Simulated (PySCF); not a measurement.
**doublet PbS+: levels of theory compared**

We compute a comparison of 5 runs (U-wB97M-V/def2-TZVPP, UM06-L/def2-TZVPP, UPBE0/def2-TZVPP, USVWN5/def2-TZVPP, UTPSS/def2-TZVPP) of doublet PbS+. The job is set up through a Python script.

The results are computed with PySCF 2.14.0.

2 further runs of the same task are left out: 2 set aside as unsound or not needed. Runs told in other sessions of the task aren't counted.

### 1 The system as given

PbS+: 2 atoms, total charge +1, spin state doublet. As SMILES of the parent species, `[S][Pb]`. The bond length is the one measured for the parent species. That shape belongs to the parent species and isn't relaxed for this state.

Bond lengths: S1–Pb2 2.287 Å.

### 2 The energy at U-wB97M-V/def2-TZVPP (core potential) (run 1)

run.py

```python
from pyscf import gto, dft

mol = gto.Mole()
mol.atom = [
    ('S', (0.000000, 0.000000, 0.000000)),
    ('Pb', (0.000000, 0.000000, 2.286863)),
]
mol.spin = 1
mol.verbose = 3
mol.ecp = {'Pb': 'def2-svp'}
mol.basis = 'def2-tzvpp'
mol.max_memory = 1860
mol.charge = 1
mol.build()

calc0 = dft.UKS(mol)
calc0.xc = 'wb97m-v'
calc0.conv_tol = 1e-10
calc0.nlcgrids.level = 1
calc0.grids.level = 5
calc0.kernel()
if not calc0.converged:
    calc0 = calc0.newton().run(calc0.mo_coeff, calc0.mo_occ)

etot = calc0.e_tot
print('E = %.10f Eh' % etot)
```

The run is started by

```
OMP_NUM_THREADS=1 python run.py
```

Log:

```text
WARN: HOMO -0.665911748729496 >= LUMO -0.665911748729484

converged SCF energy = -590.696431670439  <S^2> = 0.75386324  2S+1 = 2.0038595
E = -590.6964316704 Eh
```

It took 51 s on 1 thread of Arm Neoverse V2, shared host; peak memory 0.49 GiB.

### 3 The energy at UM06-L/def2-TZVPP (core potential) (run 2)

calc.py

```python
from pyscf import gto, dft

molecule = gto.M(
    atom='S 0.000000 0.000000 0.000000; Pb 0.000000 0.000000 2.286863',
    verbose=3,
    basis='def2-tzvpp',
    spin=1,
    ecp={'Pb': 'def2-svp'},
    charge=1,
    max_memory=1860,
)

myscf = dft.UKS(molecule)
myscf.xc = 'm06-l'
myscf.grids.level = 5
myscf.conv_tol = 1e-10
myscf.kernel()
if not myscf.converged:
    myscf = myscf.newton().run(myscf.mo_coeff, myscf.mo_occ)

etot = myscf.e_tot
print(f'total energy: {etot:.8f} hartree')
```

The run is started by

```
OMP_NUM_THREADS=1 python calc.py
```

Log:

```text
WARN: HOMO -0.657247988832886 >= LUMO -0.657247988832857

WARN: HOMO -0.441428617620055 >= LUMO -0.440606449347848

converged SCF energy = -590.909959412663  <S^2> = 0.75915673  2S+1 = 2.0091359
total energy: -590.90995941 hartree
```

It took 37 s on 1 thread of Arm Neoverse V2, shared host; peak memory 0.49 GiB.

### 4 The energy at UPBE0/def2-TZVPP (core potential) (run 3)

job.py

```python
from pyscf import gto, dft

mol = gto.M(
    atom='''
S      0.000000     0.000000     0.000000
Pb     0.000000     0.000000     4.321545
''',
    unit='bohr',
    basis='def2-tzvpp',
    spin=1,
    verbose=3,
    max_memory=1860,
    ecp={'Pb': 'def2-svp'},
    charge=1,
)

ks = dft.UKS(mol)
ks.xc = 'pbe0'
ks.grids.level = 5
ks.conv_tol = 1e-10
ks.kernel()
if not ks.converged:
    ks = ks.newton().run(ks.mo_coeff, ks.mo_occ)

e_final = ks.e_tot
print('E = %.10f Eh' % e_final)
```

The run is started by

```
OMP_NUM_THREADS=1 python job.py
```

Log:

```text
WARN: HOMO -0.662694785921742 >= LUMO -0.662694785921718

converged SCF energy = -590.652964049718  <S^2> = 0.75611278  2S+1 = 2.0061035
E = -590.6529640497 Eh
```

Run time: 15 s. Hardware: 1 thread of Arm Neoverse V2, shared host; peak memory 0.44 GiB.

Run 4 isn't shown in full; the table further down has it.

### 5 A single-point energy at UTPSS/def2-TZVPP (core potential) (run 5)

calc.py

```python
from pyscf import gto, dft

mol = gto.M(
    atom=[
    ('S', (0.000000, 0.000000, 0.000000)),
    ('Pb', (0.000000, 0.000000, 2.286863)),
],
    spin=1,
    charge=1,
    verbose=4,
    max_memory=1860,
    ecp={'Pb': 'def2-svp'},
    basis='def2-tzvpp',
)

calc0 = dft.UKS(mol)
calc0.xc = 'tpss'
calc0.grids.level = 5
calc0.conv_tol = 1e-10
calc0.kernel()
if not calc0.converged:
    calc0 = calc0.newton().run(calc0.mo_coeff, calc0.mo_occ)

e_final = calc0.e_tot
print('E = %.10f Eh' % e_final)
```

The run is started by

```
OMP_NUM_THREADS=1 python calc.py
```

Log:

```text
PySCF version 2.14.0

[... 51 lines left out ...]
WARN: beta  nocc = 18  HOMO -0.662868411411615 >= LUMO -0.662868411411482
[... 18 lines left out ...]
WARN: beta  nocc = 18  HOMO -0.475911771132571 >= LUMO -0.475186925524343
[... 6 lines left out ...]
WARN: beta  nocc = 18  HOMO -0.443316989519804 >= LUMO -0.442562519750346
[... 44 lines left out ...]
converged SCF energy = -590.761429357879  <S^2> = 0.7555289  2S+1 = 2.0055213
E = -590.7614293579 Eh
```

Run time: 32 s. Hardware: 1 thread of Arm Neoverse V2, shared host; peak memory 0.49 GiB.

### 6 All runs side by side

```csv
run,level,nlc grid,energy (Eh),HOMO energy (eV),LUMO energy (eV),⟨S²⟩,wall time
1,U-wB97M-V/def2-TZVPP (core potential),1,-590.696432,-15.57,-8.86,0.754,51 s
2,UM06-L/def2-TZVPP (core potential),–,-590.909959,-12.39,-11.72,0.759,37 s
3,UPBE0/def2-TZVPP (core potential),–,-590.652964,-13.48,-10.88,0.756,15 s
4,USVWN5/def2-TZVPP (core potential),–,-589.164523,-12.63,-12.63,0.754,17 s
5,UTPSS/def2-TZVPP (core potential),–,-590.761429,-12.48,-11.90,0.756,32 s
```

### 7 Results

| quantity | value |
| --- | --- |
| run 5: total energy | -590.76143 Eh |
| run 5: HOMO energy (highest over α and β) | -12.48 eV |
| run 5: LUMO energy (lowest over α and β) | -11.90 eV |
| run 5: ⟨S²⟩ | 0.756 |

Totals of different functionals can't be ranked against each other. All runs together took 2.5 min, the longest 51 s.
